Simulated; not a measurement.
**BaCo2P2 (I4/mmm): magnetic orders compared**

Which of a few magnetic orders of BaCo2P2 (I4/mmm) is lowest at one geometry?

Computed with an electronic-structure code (DFT LDA, scalar-relativistic, plane waves, PAW, unless a step's input says otherwise).

## Step 1: The system as given

The structure is tetragonal, space group I4/mmm (No. 139). Conventional cell: a = 3.653 Å, b = 3.653 Å, c = 12.398 Å, α = 90.00°, β = 90.00°, γ = 90.00°. Around Ba (site symmetry 4/mmm) lie 8 P at 3.22 Å and 8 Co at 3.60 Å and 4 Ba at 3.65 Å. Co (site symmetry -4m2) has 4 P at 2.17 Å as nearest neighbours. P (site symmetry 4mm) has 4 Co at 2.17 Å as nearest neighbours.

Structure file:

```xyz
5
Lattice="-1.8267 1.8267 6.1989 1.8267 -1.8267 6.1989 1.8267 1.8267 -6.1989" Properties=species:S:1:pos:R:3 pbc="T T T"
Ba    0.0000    0.0000    0.0000
Co    0.0000    1.8267    3.0994
Co    1.8267    0.0000    3.0994
P     0.0000    0.0000    8.1278
P     0.0000    0.0000    4.2699
```

This cell comes from an earlier session at LDA: 16.547 Å³/atom at 0.00 GPa, on a 14×14×14 mesh.

## Step 2: Antiferromagnetic, in the cell as typed

Contents of input.yaml:

```yaml
crystal:
  lattice:
    - [-1.8266625226, 1.8266625226, 6.1988515793]
    - [1.8266625226, -1.8266625226, 6.1988515793]
    - [1.8266625226, 1.8266625226, -6.1988515793]
  atoms:
    - { symbol: Ba, position: [0.0, 0.0, 0.0] }
    - { symbol: Co, position: [0.75, 0.25, 0.5], spin: 1.5 }
    - { symbol: Co, position: [0.25, 0.75, 0.5], spin: -1.5 }
    - { symbol: P, position: [0.6555876347, 0.6555876347, 0.0] }
    - { symbol: P, position: [0.3444123653, 0.3444123653, 0.0] }
basis:
  ecutwfc: 420
  ecutrho_ratio: 4
kpoints:
  mp_grid: { grid: [14, 14, 14] }
hamiltonian:
  xc: lda
scf:
  occupations: { method: gaussian, width: 0.05 }
  lower_state_search: "off"
output:
  forces: true
  stress: true
  eigenvalues: true
  populations: true
magnetization:
  spin_polarized: true
```

Command:

```bash
$ dft run input.yaml --threads 4 --pin off --max-ram 10240MiB --backend cpu --events-out ev --progress --plain --runs-dir out
```

The program printed, shortened:

```text
Warning: RAYON_NUM_THREADS=4 ignored (pool sized by the plan → 4); use --threads N
[...]
Pseudopotentials: kind: paw
Pseudopotential: Ba, paw, valence charge 10, recommended cutoff 420 eV (normal), Ba.paw
Pseudopotential: Co, paw, valence charge 17, recommended cutoff 420 eV (normal), Co.paw
Pseudopotential: P, paw, valence charge 5, recommended cutoff 420 eV (normal), P.paw
Functional definition: SPW92
[...]
Crystal: 5 atoms, lattice volume = 82.735 Å³
Basis set: ecut = 420 eV, 1625 PW (Γ), FFT grids on a1+a3, a2+a3, a3
Bands: 35, of which v1, the nominal top of the filled ones, is band 27 counted from 1 (26 counted from 0)
Symmetry: 8 space group operations
Space group: I-4m2 (ITA 119), of the structure as read, at distance tolerance 4.4e-5 Å
Magnetic group: BNS 139.538 (UNI 1198), of the structure as read, at distance tolerance 4.4e-5 Å
k-points: 244 of 2744 (time reversal used)
[...]
Starting moments: Σ|m| = 3 μB on 2 of 5 sites
Starting magnetic order: antiferromagnet; an inversion exchanges its spin sublattices: spin-degenerate at every k-point
[...]
SCF iter   1: F=—  HF=-17362.889160 eV  |F-HF|=—  |Δ(HF+E_count)|=         —  Δρ=7.20e-2 (↑7.20e-2 ↓7.20e-2)  dr2=1.41e1  dr2_m=9.21e-1  M=0.000 μB ∫|m|=1.883 μB  β_m=0.30  ethr=3.10e-3  ⟨swp⟩=10.0  Hψ=97227  notcnv=0  defer=76
[...]
spin=Collinear: Kerker preconditioning applied to the charge; magnetization (m = ρ↑ − ρ↓) channel mixes plain (no charge-response kernel on spin).
[...]
WARN: the starting moments were not kept: the SCF closed with an absolute magnetisation of 6.2e-5 μB, where they sum to 3 μB in size (2 sites). That is at most 0.1 of that sum. Measured as dr2_m measures the in/out step, that magnetisation stands 4.1e-9 eV from none, at or under the [...]
SCF converged after 23 iterations
Magnetization: 0.0001 μB (27.0000 up, 27.0000 down)
Absolute magnetization: 0.0001 μB (∫|ρ↑−ρ↓|, with the PAW one-centre terms)
Spin contamination: 0.0000 ħ² per cell (⟨S²⟩ above its minimum at these occupations)
Per-site moments (μB) at R_I (Å): [(1.225324214615379e-6, 1.329898990918575), (2.6447969501979507e-5, 0.8949213862287186), (2.6258065284221864e-5, 0.8949213862287186), (2.771626570983894e-7, 0.8949213862287189), (2.771626571539271e-7, 0.8949213862287186)]
Free energy (F): -17361.941179 eV
[...]
E sigma→0 (E₀):  -17361.938175 eV
Entropy (-TS):   -0.006009 eV (-1.202 meV/atom)
Fermi energy:    13.315867 eV
[...]
--- Forces (eV/Å), atoms counted from 1 ---
  atom   1  Ba    -0.00000000     0.00000000     0.00000000
  atom   2  Co    -0.00000000     0.00000000     0.00000000
  atom   3  Co     0.00000000     0.00000000    -0.00000000
  atom   4  P      0.00000000    -0.00000000    -0.00014884
  atom   5  P     -0.00000000     0.00000000     0.00014884
[...]
--- Stress (GPa, compression-positive) ---
       -0.000365       0.000000      -0.000000
        0.000000      -0.000365       0.000000
       -0.000000       0.000000      -0.002373
  P = ⅓ Tr σ = -0.0010 GPa (-0.010 kbar)
--- Band table (eV; the first three rows and the last of 488) ---
[...]
--- Löwdin populations: 5 sites ---
  site symbol       q [e]    m [muB]
     0     Ba      8.3536     0.0000
     1     Co     16.6749     0.0000
     2     Co     16.6749     0.0000
     3      P      5.5820     0.0000
     4      P      5.5820     0.0000
  spilling = 0.020977 (of n_electrons = 54.000000)
```

It took 1.8 min on 4 threads of Arm Neoverse V1, shared host; peak memory 1.2 GiB.

In short: volume 16.547 Å³/atom, pressure 0.00 GPa, metallic, no moment left.

In this order, neighbours among magnetic atoms: 0 of 4 parallel, 4 of 4 parallel (shell by shell, nearest first).

## Step 3: Ferromagnetic, larger cell

Contents of input.yaml:

```yaml
crystal:
  lattice:
    - [3.6533250453, 0.0, 0.0]
    - [0.0, 3.6533250453, 0.0]
    - [0.0, 0.0, 12.3977031586]
  atoms:
    - { symbol: Ba, position: [0.0, 0.0, 0.0] }
    - { symbol: Co, position: [0.0, 0.5, 0.25], spin: 1.5 }
    - { symbol: Co, position: [0.5, 0.0, 0.25], spin: 1.5 }
    - { symbol: P, position: [0.0, 0.0, 0.6555876347] }
    - { symbol: P, position: [0.0, 0.0, 0.3444123653] }
    - { symbol: Ba, position: [0.5, 0.5, 0.5] }
    - { symbol: Co, position: [0.5, 1.0, 0.75], spin: 1.5 }
    - { symbol: Co, position: [1.0, 0.5, 0.75], spin: 1.5 }
    - { symbol: P, position: [0.5, 0.5, 1.1555876347] }
    - { symbol: P, position: [0.5, 0.5, 0.8444123653] }
basis:
  ecutwfc: 420
  ecutrho_ratio: 4
kpoints:
  mp_grid: { grid: [8, 8, 4] }
hamiltonian:
  xc: lda
scf:
  occupations: { method: gaussian, width: 0.05 }
  lower_state_search: "off"
output:
  forces: true
  stress: true
  eigenvalues: true
  populations: true
magnetization:
  spin_polarized: true
```

Command:

```bash
$ dft run input.yaml --threads 4 --pin off --max-ram 10240MiB --backend cpu --events-out ev --progress --plain --runs-dir out
```

The program printed, shortened:

```text
Warning: RAYON_NUM_THREADS=4 ignored (pool sized by the plan → 4); use --threads N
[...]
Pseudopotentials: kind: paw
Pseudopotential: Ba, paw, valence charge 10, recommended cutoff 420 eV (normal), Ba.paw
Pseudopotential: Co, paw, valence charge 17, recommended cutoff 420 eV (normal), Co.paw
Pseudopotential: P, paw, valence charge 5, recommended cutoff 420 eV (normal), P.paw
Functional definition: SPW92
[...]
Crystal: 10 atoms, lattice volume = 165.469 Å³
Basis set: ecut = 420 eV, 3225 PW (Γ)
Bands: 69, of which v1, the nominal top of the filled ones, is band 54 counted from 1 (53 counted from 0)
Symmetry: 32 space group operations
Space group: I4/mmm (ITA 139), of the structure as read, at distance tolerance 5.5e-5 Å
Magnetic group: BNS 139.531 (UNI 1191), of the structure as read, at distance tolerance 5.5e-5 Å
k-points: 45 of 256
[...]
Starting moments: Σ|m| = 6 μB on 4 of 10 sites
[...]
WARN: the starting moments were not kept: the SCF closed with an absolute magnetisation of 1.1e-4 μB, where they sum to 6 μB in size (4 sites). That is at most 0.1 of that sum. Measured as dr2_m measures the in/out step, that magnetisation stands 7.0e-9 eV from none, at or under the [...]
  atom   1  Ba    -0.00000000    -0.00000000     0.00000000
  atom   2  Co    -0.00000000     0.00000000     0.00000000
  atom   3  Co     0.00000000     0.00000000    -0.00000000
  atom   4  P     -0.00000000     0.00000000    -0.02183292
  atom   5  P     -0.00000000     0.00000000     0.02183292
  atom   6  Ba     0.00000000    -0.00000000     0.00000000
  atom   7  Co     0.00000000     0.00000000     0.00000000
  atom   8  Co     0.00000000    -0.00000000     0.00000000
[...]
--- Stress (GPa, compression-positive) ---
       -0.009185      -0.000000       0.000000
        0.000000      -0.009185       0.000000
        0.000000       0.000000      -0.017332
  P = ⅓ Tr σ = -0.0119 GPa (-0.119 kbar)
--- Band table (eV; the first three rows and the last of 90) ---
[...]
--- Löwdin populations: 10 sites ---
  site symbol       q [e]    m [muB]
     0     Ba      8.3525     0.0000
     1     Co     16.6746     0.0000
     2     Co     16.6746     0.0000
     3      P      5.5832     0.0000
     4      P      5.5832     0.0000
     5     Ba      8.3525     0.0000
     6     Co     16.6746     0.0000
     7     Co     16.6746     0.0000
     8      P      5.5832     0.0000
     9      P      5.5832     0.0000
  spilling = 0.020960 (of n_electrons = 108.000000)
```

Run time: 44 s. Hardware: 4 threads of Arm Neoverse V1, shared host; peak memory 1 GiB.

This gives: volume 16.547 Å³/atom, pressure -0.01 GPa, a metal on this mesh, no moment left.

## Step 4: Antiferromagnetic, propagation vector (1, 1, 1)

Changes to input.yaml since step 3:

```diff
@@ -8,3 +8,3 @@
     - { symbol: Co, position: [0.0, 0.5, 0.25], spin: 1.5 }
-    - { symbol: Co, position: [0.5, 0.0, 0.25], spin: 1.5 }
+    - { symbol: Co, position: [0.5, 0.0, 0.25], spin: -1.5 }
     - { symbol: P, position: [0.0, 0.0, 0.6555876347] }
@@ -12,3 +12,3 @@
     - { symbol: Ba, position: [0.5, 0.5, 0.5] }
-    - { symbol: Co, position: [0.5, 1.0, 0.75], spin: 1.5 }
+    - { symbol: Co, position: [0.5, 1.0, 0.75], spin: -1.5 }
     - { symbol: Co, position: [1.0, 0.5, 0.75], spin: 1.5 }
```

Command:

```bash
$ dft run input.yaml --threads 4 --pin off --max-ram 10240MiB --backend cpu --events-out ev --progress --plain --runs-dir out
```

The program printed, shortened:

```text
Warning: RAYON_NUM_THREADS=4 ignored (pool sized by the plan → 4); use --threads N
[...]
Pseudopotentials: kind: paw
Pseudopotential: Ba, paw, valence charge 10, recommended cutoff 420 eV (normal), Ba.paw
Pseudopotential: Co, paw, valence charge 17, recommended cutoff 420 eV (normal), Co.paw
Pseudopotential: P, paw, valence charge 5, recommended cutoff 420 eV (normal), P.paw
Functional definition: SPW92
[...]
Crystal: 10 atoms, lattice volume = 165.469 Å³
Basis set: ecut = 420 eV, 3225 PW (Γ)
Bands: 69, of which v1, the nominal top of the filled ones, is band 54 counted from 1 (53 counted from 0)
Symmetry: 16 space group operations
Space group: P42/mmc (ITA 131), of the structure as read, at distance tolerance 5.5e-5 Å
Magnetic group: BNS 131.446 (UNI 1106), of the structure as read, at distance tolerance 5.5e-5 Å
k-points: 45 of 256
[...]
Starting moments: Σ|m| = 6 μB on 4 of 10 sites
Starting magnetic order: antiferromagnet; a translation exchanges its spin sublattices: spin-degenerate at every k-point
[...]
WARN: the starting moments were not kept: the SCF closed with an absolute magnetisation of 1.2e-4 μB, where they sum to 6 μB in size (4 sites). That is at most 0.1 of that sum. Measured as dr2_m measures the in/out step, that magnetisation stands 8.0e-9 eV from none, at or under the [...]
  atom   1  Ba     0.00000000    -0.00000000     0.00000000
  atom   2  Co     0.00000000     0.00000000     0.00000000
  atom   3  Co     0.00000000     0.00000000     0.00000000
  atom   4  P      0.00000000     0.00000000    -0.02181790
  atom   5  P      0.00000000     0.00000000     0.02181790
  atom   6  Ba     0.00000000     0.00000000     0.00000000
  atom   7  Co     0.00000000     0.00000000     0.00000000
  atom   8  Co     0.00000000     0.00000000    -0.00000000
[...]
--- Stress (GPa, compression-positive) ---
       -0.009022       0.000000       0.000000
        0.000000      -0.009022       0.000000
        0.000000       0.000000      -0.017458
  P = ⅓ Tr σ = -0.0118 GPa (-0.118 kbar)
--- Band table (eV; the first three rows and the last of 90) ---
[...]
--- Löwdin populations: 10 sites ---
  site symbol       q [e]    m [muB]
     0     Ba      8.3525     0.0000
     1     Co     16.6746     0.0000
     2     Co     16.6746     0.0000
     3      P      5.5832     0.0000
     4      P      5.5832     0.0000
     5     Ba      8.3525     0.0000
     6     Co     16.6746     0.0000
     7     Co     16.6746     0.0000
     8      P      5.5832     0.0000
     9      P      5.5832     0.0000
  spilling = 0.020960 (of n_electrons = 108.000000)
```

Wall time 40 s (4 threads of Arm Neoverse V1, shared host); peak memory 1.1 GiB.

This gives: volume 16.547 Å³/atom, pressure -0.01 GPa, a metal on this mesh, no moment left.

In this order, neighbours among magnetic atoms: 0 of 4 parallel, 4 of 4 parallel (shell by shell, nearest first).

## Step 5: Antiferromagnetic, propagation vector (1, 1, 1)

Changes to input.yaml since step 4:

```diff
@@ -8,3 +8,3 @@
     - { symbol: Co, position: [0.0, 0.5, 0.25], spin: 1.5 }
-    - { symbol: Co, position: [0.5, 0.0, 0.25], spin: -1.5 }
+    - { symbol: Co, position: [0.5, 0.0, 0.25], spin: 1.5 }
     - { symbol: P, position: [0.0, 0.0, 0.6555876347] }
@@ -13,3 +13,3 @@
     - { symbol: Co, position: [0.5, 1.0, 0.75], spin: -1.5 }
-    - { symbol: Co, position: [1.0, 0.5, 0.75], spin: 1.5 }
+    - { symbol: Co, position: [1.0, 0.5, 0.75], spin: -1.5 }
     - { symbol: P, position: [0.5, 0.5, 1.1555876347] }
```

Command:

```bash
$ dft run input.yaml --threads 4 --pin off --max-ram 10240MiB --backend cpu --events-out ev --progress --plain --runs-dir out
```

The program printed, shortened:

```text
Warning: RAYON_NUM_THREADS=4 ignored (pool sized by the plan → 4); use --threads N
[...]
Pseudopotentials: kind: paw
Pseudopotential: Ba, paw, valence charge 10, recommended cutoff 420 eV (normal), Ba.paw
Pseudopotential: Co, paw, valence charge 17, recommended cutoff 420 eV (normal), Co.paw
Pseudopotential: P, paw, valence charge 5, recommended cutoff 420 eV (normal), P.paw
Functional definition: SPW92
[...]
Crystal: 10 atoms, lattice volume = 165.469 Å³
Basis set: ecut = 420 eV, 3225 PW (Γ)
Bands: 69, of which v1, the nominal top of the filled ones, is band 54 counted from 1 (53 counted from 0)
Symmetry: 16 space group operations
Space group: P4/nmm (ITA 129), of the structure as read, at distance tolerance 5.5e-5 Å
Magnetic group: BNS 129.422 (UNI 1082), of the structure as read, at distance tolerance 5.5e-5 Å
k-points: 45 of 256
[...]
Starting moments: Σ|m| = 6 μB on 4 of 10 sites
[...]
  atom   4  P      0.00000000     0.00000000    -0.02109437
  atom   5  P      0.00000000     0.00000000     0.02109508
  atom   6  Ba     0.00000000     0.00000000    -0.00000275
  atom   7  Co     0.00000000     0.00000000     0.00000000
  atom   8  Co     0.00000000     0.00000000    -0.00000000
[...]
--- Stress (GPa, compression-positive) ---
       -0.004524       0.000000       0.000000
        0.000000      -0.004524       0.000000
        0.000000       0.000000      -0.019117
  P = ⅓ Tr σ = -0.0094 GPa (-0.094 kbar)
--- Band table (eV; the first three rows and the last of 90) ---
[...]
--- Löwdin populations: 10 sites ---
  site symbol       q [e]    m [muB]
     0     Ba      8.3525    -0.0000
     1     Co     16.6746     0.0309
     2     Co     16.6746     0.0309
     3      P      5.5833    -0.0034
     4      P      5.5833     0.0034
     5     Ba      8.3525    -0.0000
     6     Co     16.6746    -0.0310
     7     Co     16.6746    -0.0310
     8      P      5.5833     0.0034
     9      P      5.5833    -0.0034
  spilling = 0.020959 (of n_electrons = 108.000000)
```

Wall time 58 s (4 threads of Arm Neoverse V1, shared host); peak memory 1 GiB.


In this order, neighbours among magnetic atoms: 4 of 4 parallel, 4 of 4 parallel (shell by shell, nearest first).

## Step 6: Ferromagnetic, larger cell

Contents of input.yaml:

```yaml
crystal:
  lattice:
    - [1.8266625226, -1.8266625226, -6.1988515793]
    - [1.8266625226, -1.8266625226, 6.1988515793]
    - [-3.6533250453, -3.6533250453, 0.0]
  atoms:
    - { symbol: Ba, position: [0.0, 0.0, 0.0] }
    - { symbol: Co, position: [-0.5, 0.0, -0.25], spin: 1.5 }
    - { symbol: Co, position: [0.0, 0.5, -0.25], spin: 1.5 }
    - { symbol: P, position: [-0.6555876347, 0.6555876347, 0.0] }
    - { symbol: P, position: [-0.3444123653, 0.3444123653, 0.0] }
    - { symbol: Ba, position: [0.5, 0.5, 0.5] }
    - { symbol: Co, position: [0.0, 0.5, 0.25], spin: 1.5 }
    - { symbol: Co, position: [0.5, 1.0, 0.25], spin: 1.5 }
    - { symbol: P, position: [-0.1555876347, 1.1555876347, 0.5] }
    - { symbol: P, position: [0.1555876347, 0.8444123653, 0.5] }
basis:
  ecutwfc: 420
  ecutrho_ratio: 4
kpoints:
  mp_grid: { grid: [6, 6, 6] }
hamiltonian:
  xc: lda
scf:
  occupations: { method: gaussian, width: 0.05 }
  lower_state_search: "off"
output:
  forces: true
  stress: true
  eigenvalues: true
  populations: true
magnetization:
  spin_polarized: true
```

Command:

```bash
$ dft run input.yaml --threads 4 --pin off --max-ram 10240MiB --backend cpu --events-out ev --progress --plain --runs-dir out
```

The program printed, shortened:

```text
Warning: RAYON_NUM_THREADS=4 ignored (pool sized by the plan → 4); use --threads N
[...]
Pseudopotentials: kind: paw
Pseudopotential: Ba, paw, valence charge 10, recommended cutoff 420 eV (normal), Ba.paw
Pseudopotential: Co, paw, valence charge 17, recommended cutoff 420 eV (normal), Co.paw
Pseudopotential: P, paw, valence charge 5, recommended cutoff 420 eV (normal), P.paw
Functional definition: SPW92
[...]
Crystal: 10 atoms, lattice volume = 165.469 Å³
Basis set: ecut = 420 eV, 3257 PW (Γ)
Bands: 69, of which v1, the nominal top of the filled ones, is band 54 counted from 1 (53 counted from 0)
Symmetry: 16 space group operations
Space group: I4/mmm (ITA 139), of the structure as read, at distance tolerance 5.5e-5 Å
Magnetic group: BNS 139.531 (UNI 1191), of the structure as read, at distance tolerance 5.5e-5 Å
k-points: 52 of 216
[...]
Starting moments: Σ|m| = 6 μB on 4 of 10 sites
[...]
WARN: the starting moments were not kept: the SCF closed with an absolute magnetisation of 7.2e-5 μB, where they sum to 6 μB in size (4 sites). That is at most 0.1 of that sum. Measured as dr2_m measures the in/out step, that magnetisation stands 2.1e-9 eV from none, at or under the [...]
  atom   1  Ba    -0.00000000    -0.00000000     0.00000000
  atom   2  Co     0.00000000    -0.00000000     0.00000000
  atom   3  Co    -0.00000000    -0.00000000     0.00000000
  atom   4  P     -0.00000000    -0.00000000     0.03617717
  atom   5  P     -0.00000000     0.00000000    -0.03617717
  atom   6  Ba    -0.00000000    -0.00000000     0.00000000
  atom   7  Co     0.00000000    -0.00000000     0.00000000
  atom   8  Co    -0.00000000    -0.00000000     0.00000000
[...]
--- Stress (GPa, compression-positive) ---
        0.075239      -0.048638      -0.000000
       -0.048638       0.075239       0.000000
        0.000000      -0.000000      -0.088412
  P = ⅓ Tr σ = 0.0207 GPa (0.207 kbar)
--- Band table (eV; the first three rows and the last of 104) ---
[...]
--- Löwdin populations: 10 sites ---
  site symbol       q [e]    m [muB]
     0     Ba      8.3517     0.0000
     1     Co     16.6753     0.0000
     2     Co     16.6753     0.0000
     3      P      5.5813     0.0000
     4      P      5.5813     0.0000
     5     Ba      8.3517     0.0000
     6     Co     16.6753     0.0000
     7     Co     16.6753     0.0000
     8      P      5.5813     0.0000
     9      P      5.5813     0.0000
  spilling = 0.021020 (of n_electrons = 108.000000)
```

It took 52 s on 4 threads of Arm Neoverse V1, shared host; peak memory 1.1 GiB.

Result: volume 16.547 Å³/atom, pressure 0.02 GPa, a metal on this mesh, no moment left.

(Part 1 of 2 ends here.)
